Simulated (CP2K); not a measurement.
# SiNH4SF (SMILES N[SiH](F)S): GFN0-xTB

What is the energy difference between two shapes of SiNH4SF at GFN0-xTB? 

Program for the calculation: CP2K 2026.2.

1 further run of the same task is left out (set aside as unsound or not needed).

### Step 1. The system as given

SiNH4SF has 8 atoms, charge 0, and is taken as a singlet. As SMILES, `N[SiH](F)S`. The shape is that of a PBE0-D4/def2-TZVP optimisation. This is one conformer, not always the lowest.

Bond lengths: N1–Si2 1.688 Å, Si2–F3 1.602 Å, Si2–S4 2.122 Å, N1–H5 1.006 Å, N1–H6 1.006 Å, Si2–H7 1.477 Å, S4–H8 1.344 Å. Angles: N1–Si2–F3 115.9°, N1–Si2–S4 106.2°, F3–Si2–S4 106.4°, N1–Si2–H7 108.1°, F3–Si2–H7 105.1°, S4–Si2–H7 115.5°, Si2–N1–H5 122.0°, Si2–N1–H6 122.7°, Si2–S4–H8 93.8°, H5–N1–H6 112.8°.

### Step 2. Energy and forces at GFN0-xTB

Contents of mol.inp:

```
&GLOBAL
    PROJECT mol
    RUN_TYPE ENERGY_FORCE
    PRINT_LEVEL MEDIUM
&END

&FORCE_EVAL
    METHOD QS
    &DFT
        # Quickstep
        &QS
            METHOD XTB
            EPS_DEFAULT 1.0E-10
            &XTB
                GFN_TYPE 0
                CHECK_ATOMIC_CHARGES F
            &END
        &END
        # cluster boundary conditions
        &POISSON
            PERIODIC NONE
            POISSON_SOLVER ANALYTIC
        &END
        # self-consistent field
        &SCF
            SCF_GUESS ATOMIC
            EPS_SCF 1.0E-07
            MAX_SCF 150
            ADDED_MOS 4
            &DIAGONALIZATION
                ALGORITHM STANDARD
            &END
            &MIXING
                METHOD DIRECT_P_MIXING
                ALPHA 0.4
            &END
        &END
        # extra output
        &PRINT
            &MOMENTS
                PERIODIC F
                REFERENCE COM
                MAX_MOMENT 1
            &END
            &MO ON
                ENERGIES T
                OCCUPATION_NUMBERS T
                NDIGITS 6
                &EACH
                    QS_SCF 0
                &END
                ADD_LAST NUMERIC
            &END
            &HIRSHFELD OFF
            &END
        &END
    &END
    # structure
    &SUBSYS
        # box in angstrom
        &CELL
            ABC 11.2 11.5 11.1
            PERIODIC NONE
        &END
        &COORD
            N     -0.902100     0.955900     0.412200
            Si     0.375500    -0.130000     0.216300
            F      1.704300     0.467300    -0.449000
            S     -0.326800    -1.638000    -1.101100
            H     -0.992800     1.530800     1.232700
            H     -1.456600     1.286800    -0.359400
            H      0.790500    -0.596200     1.554500
            H      0.900300    -1.933500    -1.562000
        &END
        &TOPOLOGY
            &CENTER_COORDINATES
            &END
        &END
    &END
    &PRINT
        &FORCES ON
        &END
    &END
&END
```

The run is started by

```sh
$ OMP_NUM_THREADS=1 cp2k.psmp -i mol.inp > mol.out 2>&1
```

What it wrote:

```text
CP2K| version string:                                       CP2K version 2026.2
 CP2K| Input file name                                                   mol.inp

 GLOBAL| Basis set file name                                           BASIS_SET
 GLOBAL| Potential file name                                           POTENTIAL
 GLOBAL| Coordinate file name                                      __STD_INPUT__
 GLOBAL| Method name                                                        CP2K
 GLOBAL| Project name                                                        mol
 GLOBAL| Run type                                                   ENERGY_FORCE
 GLOBAL| FFT library                                                       FFTW3
 GLOBAL| Diagonalization library                                       ScaLAPACK
 GLOBAL| Global print level                                               MEDIUM
 GLOBAL| Total number of message passing processes                             1
 GLOBAL| Number of threads for this process                                    1
 GLOBAL| CPU model name                          AMD EPYC 9R45 96-Core Processor

 CELL| Volume [angstrom^3]:                                          1429.680000
 CELL| Vector a [angstrom]:      11.200     0.000     0.000   |a| =    11.200000
 CELL| Vector b [angstrom]:       0.000    11.500     0.000   |b| =    11.500000
 CELL| Vector c [angstrom]:       0.000     0.000    11.100   |c| =    11.100000
 CELL| Angle (b,c), alpha [degree]:                                    90.000000
 CELL| Angle (a,c), beta  [degree]:                                    90.000000
 CELL| Angle (a,b), gamma [degree]:                                    90.000000
 CELL| Numerically orthorhombic:                                             YES
 CELL| Periodicity                                                          NONE

 GENERATE|  Preliminary Number of Bonds generated:                             0
 GENERATE|  Achieved consistency in connectivity generation.

 xTB| Parameter file                                             xTB0_parameters
 xTB| Basis expansion STO-NG                                                   6
 xTB| Basis expansion STO-NG for Hydrogen                                      4
 xTB| Repulsive pair potential accuracy                               0.1000E-09
 xTB| Repulsive enhancement factor                                     -0.090000
 xTB| Halogen interaction potential                                            T
 xTB| Halogen interaction potential cutoff radius                         20.000
 xTB| Nonbonded interactions                                                   F
 xTB| vdW potential type:                                                  DFTD4
 xTB| D4 Dispersion: Parameter                                         dftd3.dat
 xTB| Huckel constants ks kp kd                        2.000     2.487     2.270
 xTB| Huckel constants ksp k2sh                                  2.243     1.124
 xTB| Mataga-Nishimoto exponent                                            2.000
 xTB| Repulsion potential exponent                                         1.500
 xTB| Coordination number scaling kcn(s) kcn(p) kc     0.006    -0.003    -0.005
 xTB| Electronegativity scaling                                            0.000
 xTB| Halogen potential scaling kxr kx2                          1.300     0.440
 xTB| SCC mixer:                                                       NONE
 xTB| tblite accuracy:                                                 1.000E+00
 xTB| tblite SCC mixer damping:                                            0.400
 xTB| tblite SCC mixer iterations:                                           250
 xTB| tblite SCC mixer memory:                                               250
 xTB| tblite SCC mixer solver:                                         GVD
 xTB| tblite SCC mixer omega0:                                         1.000E-02
 xTB| tblite SCC mixer min weight:                                     1.000E+00
 xTB| tblite SCC mixer max weight:                                     1.000E+05
 xTB| tblite SCC mixer weight factor:                                  1.000E-02

 vdW POTENTIAL|                                                   Pair Potential
 vdW POTENTIAL|          DFT-D4(Version 4.0)
 vdW POTENTIAL|          see
 vdW POTENTIAL|          E. Caldeweyher et al, PCCP 22: 8499 (2020)
 vdW POTENTIAL|          E. Caldeweyher et al, JCP 150: 154122 (2019)
 vdW POTENTIAL|          E. Caldeweyher et al, JCP 147: 034112 (2017)

 ATOMIC KIND INFORMATION

  1. Atomic kind: N                                     Number of atoms:       1

     Orbital Basis Set                                           Nitrogen_STO-6G

       Number of orbital shell sets:                                           2
       Number of orbital shells:                                               2
       Number of primitive Cartesian functions:                               12
       Number of Cartesian basis functions:                                    4
       Number of spherical basis functions:                                    4
       Norm type:                                                              2

     AE Potential information for                                       Nitrogen
       Gaussian exponent of the core charge distribution:               3.555556
       Electronic configuration (s p d ...):                       2   3   0   0

  2. Atomic kind: Si                                    Number of atoms:       1

     Orbital Basis Set                                            Silicon_STO-6G

       Number of orbital shell sets:                                           3
       Number of orbital shells:                                               3
       Number of primitive Cartesian functions:                               18
       Number of Cartesian basis functions:                                   10
       Number of spherical basis functions:                                    9
       Norm type:                                                              2

     AE Potential information for                                        Silicon
       Gaussian exponent of the core charge distribution:               1.623245
       Electronic configuration (s p d ...):                       2   2   0   0

  3. Atomic kind: F                                     Number of atoms:       1

     Orbital Basis Set                                           Fluorine_STO-6G

       Number of orbital shell sets:                                           2
       Number of orbital shells:                                               2
       Number of primitive Cartesian functions:                               12
       Number of Cartesian basis functions:                                    4
       Number of spherical basis functions:                                    4
       Norm type:                                                              2

     AE Potential information for                                       Fluorine
       Gaussian exponent of the core charge distribution:               3.858025
       Electronic configuration (s p d ...):                       2   5   0   0

  4. Atomic kind: S                                     Number of atoms:       1

     Orbital Basis Set                                             Sulfur_STO-6G

       Number of orbital shell sets:                                           3
       Number of orbital shells:                                               3
       Number of primitive Cartesian functions:                               18
       Number of Cartesian basis functions:                                   10
       Number of spherical basis functions:                                    9
       Norm type:                                                              2

     AE Potential information for                                         Sulfur
       Gaussian exponent of the core charge distribution:               1.922338
       Electronic configuration (s p d ...):                       2   4   0   0

  5. Atomic kind: H                                     Number of atoms:       4

     Orbital Basis Set                                           Hydrogen_STO-4G

       Number of orbital shell sets:                                           2
       Number of orbital shells:                                               2
       Number of primitive Cartesian functions:                               16
       Number of Cartesian basis functions:                                    2
       Number of spherical basis functions:                                    2
       Norm type:                                                              2

     AE Potential information for                                       Hydrogen
       Gaussian exponent of the core charge distribution:              12.500000
       Electronic configuration (s p d ...):                       1   0   0   0

 MOLECULE KIND INFORMATION

 All atoms are their own molecule, skipping detailed information

 TOTAL NUMBERS AND MAXIMUM NUMBERS

  Total number of            - Atomic kinds:                                   5
                             - Atoms:                                          8
                             - Shell sets:                                    18
                             - Shells:                                        18
                             - Primitive Cartesian functions:                124
                             - Cartesian basis functions:                     36
                             - Spherical basis functions:                     34

  Maximum angular momentum of the orbital basis functions:                     2

 MODULE QUICKSTEP: ATOMIC COORDINATES IN ANGSTROM

   Atom Kind Element         X             Y             Z       Z(eff)     Mass
      1    1 N     7      4.574050      6.907250      5.965950   5.0000  14.0067
      2    2 Si   14      5.851650      5.821350      5.770050   4.0000  28.0855
      3    3 F     9      7.180450      6.418650      5.104750   7.0000  18.9984
[... 4 lines of this table left out ...]
      8    5 H     1      6.376450      4.017850      3.991750   1.0000   1.0079

                        added MOs                                         4    0
                        --------------------------------------------------------
                        No outer SCF

 PW_GRID| Information for grid number                                          1
 PW_GRID| Cutoff [a.u.]                                                      1.0
 PW_GRID| spherical cutoff:                                                   NO
 PW_GRID|   Bounds   1             -4       4                Points:           9
 PW_GRID|   Bounds   2             -4       4                Points:           9
 PW_GRID|   Bounds   3             -4       4                Points:           9
 PW_GRID| Volume element (a.u.^3)   13.23         Volume (a.u.^3)      9647.9590
 PW_GRID| Grid span                                                    FULLSPACE

 POISSON| Solver                                                        ANALYTIC
 POISSON| Periodicity                                                       NONE

 EEQ| Molecular solver time[s]                                             0.000

 Extrapolation method: initial_guess

 Number of electrons:                                                         26
 Number of occupied orbitals:                                                 13
 Number of molecular orbitals:                                                17

 Number of orbital functions:                                                 34
 Number of independent orbital functions:                                     34

 MO| EIGENVALUES AND OCCUPATION NUMBERS
 MO|
 MO|  Index      Eigenvalue [a.u.]        Eigenvalue [eV]             Occupation
 MO|      1              -0.820235             -22.319719               2.000000
 MO|      2              -0.745506             -20.286255               2.000000
 MO|      3              -0.680729             -18.523570               2.000000
[... 13 lines of this table left out ...]
 MO|     17              -0.166534              -4.531613               0.000000
 MO| Sum:                                                              26.000000
 MO| E(Fermi):           -0.420114 a.u.        -11.431879 eV
 MO| Band gap:            0.198295 a.u.          5.395874 eV

 Diagonalization                       Time:      0.00            -14.1443047550
  Core Hamiltonian energy:                                    -14.09019282863959
  Repulsive potential energy:                                   0.11933259386273
  SRB Correction energy:                                       -0.00000000000000
  Charge equilibration energy:                                 -0.17130666765614
  Dispersion energy:                                           -0.00213785258591

  Total energy:                                               -14.14430475501891

 MULLIKEN POPULATION ANALYSIS

  # Atom   Element   Kind        Atomic population                    Net charge
       1     N          1                 5.563751                     -0.563751
       2     Si         2                 2.849423                      1.150577
       3     F          3                 7.362689                     -0.362689
[... 4 lines of this table left out ...]
       8     H          5                 0.874737                      0.125263
 # Total charge                          26.000000                     -0.000000

 TB_DIPOLE| Dipole type                                             non-periodic
 TB_DIPOLE| Ref. Point [Bohr]      10.71876053      10.59277834       9.89004365
 TB_DIPOLE| Moment [a.u.]           0.02620311       0.19185140       0.30667375
 TB_DIPOLE| Moment [Debye]          0.06660164       0.48763758       0.77948685
 TB_DIPOLE| Derivative [a.u.]       0.00000000       0.00000000       0.00000000

 MO| EIGENVALUES AND OCCUPATION NUMBERS
 MO|
 MO|  Index      Eigenvalue [a.u.]        Eigenvalue [eV]             Occupation
 MO|      1              -0.820235             -22.319719               2.000000
 MO|      2              -0.745506             -20.286255               2.000000
 MO|      3              -0.680729             -18.523570               2.000000
[... 13 lines of this table left out ...]
 MO|     17              -0.166534              -4.531613               0.000000
 MO| Sum:                                                              26.000000
 MO| E(Fermi):           -0.420114 a.u.        -11.431879 eV
 MO| Band gap:            0.198295 a.u.          5.395874 eV

 EEQ| Molecular solver time[s]                                             0.000
 EEQ| Molecular solver time[s]                                             0.000

 ENERGY| Total FORCE_EVAL ( QS ) energy [hartree]            -14.144304755018906

 FORCES| Atomic forces [hartree/bohr]
 FORCES|   Atom     x               y               z               |f|
 FORCES|      1 -4.80611648E-03  8.95016787E-03  5.60457778E-03   1.16023943E-02
 FORCES|      2 -5.40235237E-03 -3.44317060E-02  4.37019423E-03   3.51258649E-02
 FORCES|      3  1.33315505E-02  9.95451216E-03 -5.80878654E-03   1.76228418E-02
[... 5 lines of this table left out ...]
 FORCES| Sum     2.49800181E-16  1.48102017E-16  1.14491749E-16
 FORCES| Total atomic force                                       3.12158130E-16

 MEMORY| Estimated peak process memory [MiB]                                 189

 -------------------------------------------------------------------------------
 ----                             MULTIGRID INFO                            ----
 -------------------------------------------------------------------------------
 total grid count     :          5852              cutoff [a.u.]            1.00

 -------------------------------------------------------------------------------
 -                                                                             -
 -                                T I M I N G                                  -
 -                                                                             -
 -------------------------------------------------------------------------------
 SUBROUTINE                       CALLS  ASD         SELF TIME        TOTAL TIME
                                MAXIMUM       AVERAGE  MAXIMUM  AVERAGE  MAXIMUM
 CP2K                                 1  1.0    0.003    0.003    0.018    0.018
 qs_init_subsys                       1  2.0    0.001    0.001    0.008    0.008
 qs_forces                            1  2.0    0.000    0.000    0.006    0.006
 qs_energies                          1  3.0    0.000    0.000    0.005    0.005
 qs_env_setup                         1  3.0    0.000    0.000    0.003    0.003
 qs_env_rebuild_pw_env                3  3.7    0.000    0.000    0.003    0.003
 pw_env_rebuild                       1  5.0    0.000    0.000    0.002    0.002
 parser_read_line                  1019  3.0    0.000    0.000    0.002    0.002
 compute_max_radius                   1  6.0    0.002    0.002    0.002    0.002
 parser_read_line_low                 5  4.0    0.002    0.002    0.002    0.002
 build_gfn0_xtb_matrices              2  4.0    0.001    0.001    0.002    0.002
 init_scf_run                         1  4.0    0.000    0.000    0.002    0.002
 cp_dbcsr_plus_fm_fm_t                3  7.0    0.000    0.000    0.002    0.002
 qs_energies_init_hamiltonians        1  4.0    0.000    0.000    0.001    0.001
 scf_env_initial_rho_setup            1  5.0    0.000    0.000    0.001    0.001
 -------------------------------------------------------------------------------

 -------------------------------------------------------------------------------
```

Run time: 0.82 s. Hardware: 1 thread of AMD EPYC 9R45 (Zen 5), shared host; peak memory 0.19 GiB.

[end of part 1 of 2]
